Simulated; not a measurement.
# TePb (NiAs type): Wannier inputs, tried as typed, part 2 of 2

Which of these Wannier inputs for TePb (NiAs type) end well? Each is run as it stands.

Plane waves, PAW; the settings change from run to run, as each input shows; no spin-orbit coupling unless a run is so named.

**4. Try 3**

Contents of input.yaml:

```yaml
crystal:
  lattice:
    - [4.5439515437, 0.0, 0.0]
    - [-2.2719757718, 3.9351774704, 0.0]
    - [0.0, 0.0, 7.9257636037]
  atoms:
    - { symbol: Pb, position: [0.0, 0.0, 0.0] }
    - { symbol: Pb, position: [0.0, 0.0, 0.5] }
    - { symbol: Te, position: [0.3333333333, 0.6666666667, 0.25] }
    - { symbol: Te, position: [0.6666666667, 0.3333333333, 0.75] }
kpoints:
  mp_grid: { grid: [6, 6, 4] }
  band_path:
    path:
      - [[0.0, 0.0, 0.0], [0.5, -4.527263539644e-18, 0.0], [0.3333333333333, 0.3333333333333, 0.0], [0.0, 0.0, 0.0], [0.0, 0.0, 0.5], [0.5, -4.527263539644e-18, 0.5], [0.3333333333333, 0.3333333333333, 0.5], [0.0, 0.0, 0.5]]
      - [[0.5, -4.527263539644e-18, 0.5], [0.5, -4.527263539644e-18, 0.0]]
      - [[0.3333333333333, 0.3333333333333, 0.5], [0.3333333333333, 0.3333333333333, 0.0]]
    npoints: 10
hamiltonian:
  xc: pbe
scf:
  occupations: { method: fermi_dirac, width: 0.02 }
  n_extra_bands: 6
output:
  forces: false
  stress: false
  eigenvalues: true
  wannier:
    kmesh: [6, 6, 2]
    projections: [{ species: Pb, l: p, shell: 6 }]
    minimise: true
    write_hr: true
    conv_tol: 1.0e-08
    max_iter: 1000
    disentanglement: { window: [-12.83, 19.09], frozen_window: [6.8, 8.65] }
```

On the command line:

```sh
> dft run input.yaml --threads 4 --pin off --max-ram 3686MiB --backend cpu --events-out ev --progress --plain --runs-dir out
```

Standard output:

```text
Warning: RAYON_NUM_THREADS=4 ignored (pool sized by the plan → 4); use --threads N
scf.n_extra_bands = 6 over 30 filled bands (N_el = 60.0): the run solves 36 bands
Engine: dft, aarch64-unknown-linux-gnu
Pseudopotentials: kind: paw
Pseudopotential: Pb, paw, valence charge 14, recommended cutoff 420 eV (normal), Pb.paw
Pseudopotential: Te, paw, valence charge 16, recommended cutoff 420 eV (normal), Te.paw
Functional definition: PBE
  parameter kappa = 0.804
  parameter beta = 0.06672455060314922
  exchange = pbe_x(kappa = kappa, mu = beta*pi^2/3)
  correlation = pbe_c(beta = beta)
Crystal: 4 atoms, lattice volume = 141.723 Å³
Basis set: ecut = 420 eV, 2805 PW (Γ)
Bands: 36, of which v1, the nominal top of the filled ones, is band 30 counted from 1 (29 counted from 0)
Symmetry: 24 space group operations
Space group: P63/mmc (ITA 194), of the structure as read, at distance tolerance 5.2e-5 Å
k-points: 21 of 144
Non-local potential: Pb, projectors of the file, l = 0: 2, l = 1: 2, l = 2: 2, l = 3: 2
Non-local potential: Te, projectors of the file, l = 0: 2, l = 1: 2, l = 2: 2, l = 3: 2
PAW form: soft (Blöchl's): semilocal exchange-correlation on the pseudo side does not see the compensation charge
PAW one-centre angular grid: Pb, 590 points (default); XC on 64 Gauss nodes
PAW one-centre angular grid: Te, 590 points (default); XC on 64 Gauss nodes
Initial density: superposition of atomic densities (neutral atoms: chi_scale 0, normalization atom), corrected by the library's trained network
Initial wavefunctions: pseudopotential atomic-orbital guess
Functional: x = pbe(κ = 0.804, μ = 0.2195149727645171), c = pbe(β = 0.06672455060314922)
SCF iter   1: F=—  HF=-37774.231727 eV  |F-HF|=—  |Δ(HF+E_count)|=         —  Δρ=8.70e-4  dr2=9.69e-4  ethr=1.77e-3  ⟨swp⟩=8.8  Hψ=3414  notcnv=0
preconditioner: auto → Resta (q_TF=auto, 2.364 Å⁻¹)  ε∞=3.0  [insulator: Δε(μ)=0.058 eV  Ē_g=13.814 eV  σ=0.020 eV  W_gap=0.61  n_scr=34 (ndim 8)  ℏωp=19.7 eV  f_vac=0.030  D(μ)=0.30/eV (n_scr^D=0)  ε∞_Penn≈3.0]
SCF iter   2: F=—  HF=-37774.228657 eV  |F-HF|=—  |Δ(HF+E_count)|=   3.07e-3  Δρ=6.04e-4  dr2=4.01e-4  ethr=1.62e-6  ⟨swp⟩=3.2  Hψ=1857  notcnv=0  defer=21
SCF iter   3: F=—  HF=-37774.228986 eV  |F-HF|=—  |Δ(HF+E_count)|=   3.30e-4  Δρ=1.82e-4  dr2=4.07e-5  ethr=6.69e-7  ⟨swp⟩=3.1  Hψ=1353  notcnv=0  defer=21
SCF iter   4: F=—  HF=-37774.229045 eV  |F-HF|=—  |Δ(HF+E_count)|=   5.86e-5  Δρ=7.89e-5  dr2=7.05e-6  ethr=6.79e-8  ⟨swp⟩=2.0  Hψ=940  notcnv=0  defer=21
SCF iter   5: F=—  HF=-37774.229048 eV  |F-HF|=—  |Δ(HF+E_count)|=   3.34e-6  Δρ=3.71e-5  dr2=1.59e-6  ethr=1.18e-8  ⟨swp⟩=2.9  Hψ=1136  notcnv=0  defer=21
SCF iter   6: F=-37774.229048 eV  HF=-37774.229048 eV  |F-HF|=1.34e-8  |Δ(HF+E_count)|=   3.58e-7  Δρ=4.15e-6  dr2=2.35e-8  ethr=1.67e-10  ⟨swp⟩=6.1  Hψ=2948  notcnv=0
SCF 1 converged in 6 iterations: F = -37774.229048 eV  dr2 = 2.35e-8
NSCF: frozen V_eff on 93 k-points
NSCF: frozen V_eff on 18 k-points
the Wannier pass solved 18 of the 72 points of its mesh, and has the states at the others by symmetry: states obtained by the crystal's operations at points that were solved too leave a residual of 2.67e-13 eV (read by the count's bands and the next), within 8.33e-6 eV
NSCF: frozen V_eff on 18 k-points
the Wannier pass solved 18 of the 72 points of its mesh, and has the states at the others by symmetry: states obtained by the crystal's operations at points that were solved too leave a residual of 3.67e-13 eV (read by the count's bands and the next), within 8.33e-6 eV
NSCF: frozen V_eff on 18 k-points
the Wannier pass solved 18 of the 72 points of its mesh, and has the states at the others by symmetry: states obtained by the crystal's operations at points that were solved too leave a residual of 3.77e-13 eV (read by the count's bands and the next), within 8.33e-6 eV
NSCF: frozen V_eff on 18 k-points
the Wannier pass solved 18 of the 72 points of its mesh, and has the states at the others by symmetry: states obtained by the crystal's operations at points that were solved too leave a residual of 5.54e-13 eV (read by the count's bands and the next), within 8.33e-6 eV
SCF converged after 6 iterations
Free energy (F): -37774.229048 eV
Harris-Foulkes:  -37774.229048 eV  (|F-HF|=1.34e-8)
Internal energy: -37774.228677 eV  (E = F + TS)
E sigma→0 (E₀):  -37774.228863 eV
Entropy (-TS):   -0.000370 eV (-0.093 meV/atom)
Fermi energy:    8.568050 eV
--- Per-component energies (eV) ---
  E_band       = -669.699333
  E_kinetic    = 934.697837
  E_local      = -4950.590590  (includes V_loc(G=0)·N_el)
  E_nonlocal   = 79.386539
  E_hartree    = 2581.785384
  E_xc         = -690.320297
  E_vxc        = -473.057430  (∫ρ·V_xc dr)
  E_paw        = -30132.472761  (= ΣΔE_a)
  E_vpaw       = -1423.695811  (= ΣTr[D̂ρ^β])
  E_aug_tail   = -0.000321  (compensation charges beyond the density's cutoff)
  E_ewald      = -5596.714468
  E_smearing   = -0.000370  (= −TS)
  E_closure    = -0.000000  (closes the sum)
  Σ components = -37774.229048   (vs F -37774.229048, Δ=0.00e0)
--- Band table (eV; the first three rows and the last of 21) ---
  k-point 0: bands = ["-28.0453", "-28.0451", "-28.0426", "-28.0426", "-28.0423", "-28.0423", "-28.0234", "-28.0234", "-28.0233", "-28.0233", "-8.7570", "-8.7396", "-8.7396", "-8.7260", "-8.7260", "-8.7182", "-8.7182", "-8.6948", "-8.6948", "-8.6766", "-3.7152", "-2.4745", "-0.4610", "2.0542", "6.4721", "6.8595", "6.8595", "7.3959", "7.3959", "8.4175", "8.5921", "10.4898", "10.4898", "10.8236", "10.8236", "12.8738"]
  k-point 1: bands = ["-28.0453", "-28.0451", "-28.0426", "-28.0426", "-28.0423", "-28.0423", "-28.0234", "-28.0234", "-28.0234", "-28.0234", "-8.7452", "-8.7368", "-8.7368", "-8.7274", "-8.7274", "-8.7155", "-8.7155", "-8.6988", "-8.6988", "-8.6883", "-3.5965", "-2.7747", "-0.0057", "1.7064", "6.6454", "6.9351", "6.9351", "7.3153", "7.3153", "7.7058", "9.4689", "10.4878", "10.4878", "10.7258", "10.7258", "11.7992"]
  k-point 2: bands = ["-28.0452", "-28.0452", "-28.0425", "-28.0425", "-28.0425", "-28.0425", "-28.0234", "-28.0234", "-28.0234", "-28.0234", "-8.7315", "-8.7315", "-8.7315", "-8.7315", "-8.7167", "-8.7167", "-8.7079", "-8.7079", "-8.7079", "-8.7079", "-3.2562", "-3.2562", "0.8859", "0.8859", "7.0840", "7.0840", "7.1225", "7.1225", "7.1225", "7.1225", "10.5601", "10.5601", "10.5601", "10.5601", "10.5763", "10.5763"]
  k-point 20: bands = ["-28.0448", "-28.0448", "-28.0426", "-28.0426", "-28.0426", "-28.0426", "-28.0230", "-28.0230", "-28.0229", "-28.0229", "-8.7433", "-8.7433", "-8.7295", "-8.7295", "-8.7102", "-8.7102", "-8.7085", "-8.7085", "-8.7040", "-8.7040", "-2.1007", "-2.1007", "-0.0488", "-0.0488", "4.4076", "4.4076", "6.2729", "6.2729", "6.8865", "6.8865", "8.7706", "8.7706", "11.7282", "11.7282", "13.6524", "13.6524"]
Error: a combination of the trial orbitals is all but absent from the optimal subspace at ik = 0: its weight there is 1.3e-15 of the largest combination's or less, which the computation cannot tell from zero, so that the projections give no starting gauge (the trial orbitals are those of output.wannier.projections, and ik = 0 is k-point 1 of the .win and .amn files); move output.wannier.disentanglement.frozen_window, whose bands are always kept in the subspace
```

Run time: 19 s. Hardware: 4 threads of Arm Neoverse V1, shared host; peak memory 0.56 GiB.

What is wrong: It ended in an error. Some combination of the trial orbitals has almost no weight, at one k point, in the states chosen from the window. To mend it, choose trial orbitals that match the bands, or move the windows as the message advises.

**5. Summary**

The summary covers parts 1 to 2.

| try | settings | ended | fault | time |
| --- | --- | --- | --- | --- |
| 1 | PBE, 8 functions, 6×6×2, window -1.47 to 20.59 eV, frozen 1.53 to 9.39 eV | stopped by an error | some combination of the trial orbitals has almost no weight, at one k point, in the states chosen from the window | 25 s |
| 2 | r2SCAN, 8 functions, 6×6×2, window -1.6 to 20.78 eV, frozen 1.4 to 9.58 eV | stopped by an error | some combination of the trial orbitals has almost no weight, at one k point, in the states chosen from the window | 26 s |
| 3 | PBE, 6 functions, 6×6×2, window -12.83 to 19.09 eV, frozen 6.8 to 8.65 eV | stopped by an error | some combination of the trial orbitals has almost no weight, at one k point, in the states chosen from the window | 19 s |

3 stopped by an error. No run passed without a fault or warning, so no result is quoted.
